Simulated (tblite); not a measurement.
# C3H9As2B: the cost of one run

The runs use tblite 0.8.0 and PySCF 2.14.0, with density-fitted response routines of our own; the level of theory stands in each step. All values are computed, except where a source is named. Atoms are numbered from 0 throughout.

**1. Starting geometry**

15 atoms, charge 0, multiplicity 1; geometry from: force field or distance geometry start.

Bonds of the start (Å): C0–C1 1.21, C1–B2 1.54, B2–As3 2.04, B2–As4 2.06, As4–C5 1.96, C0–H6 1.06, B2–H7 1.18, As3–H8 1.54, As3–H9 1.53, As4–H10 1.58, As4–H11 1.57, C5–H12 1.12, C5–H13 1.11, C5–H14 1.11.

**2. Geometry optimisation with GFN2-xTB**

Job settings and geometry (Å):

```
{"job": {"kind": "relax", "xc": "GFN2-xTB", "basis": "xTB"}, "charge": 0, "multiplicity": 1}
C     -2.619100    -1.952600    -0.245100
C     -1.802300    -1.099300    -0.527300
B     -0.724600    -0.047000    -0.852400
As    -1.233200     1.726900     0.024200
As     1.038000    -0.784800    -0.084500
C      2.359600     0.652400     0.068700
H     -3.357400    -2.677500    -0.017200
H     -0.576800     0.082300    -2.013000
H     -2.756700     1.740500     0.251700
H     -0.667100     2.882900    -0.800600
H      1.596500    -1.899800    -1.056500
H      0.771700    -1.383300     1.341900
H      3.347400     0.290600    -0.314000
H      2.553800     0.881300     1.132200
H      2.065900     1.595400    -0.435600
```

The run is started by

```console
OMP_NUM_THREADS=1 python probes_run.py task.json out
```

One launch serves the whole session: the jobs run in the order shown.

Q: Estimate the wall time and peak memory of this first job on 1 thread of Arm Neoverse N1, shared host.

About 1.6 s, with a peak of 0.18 GiB.
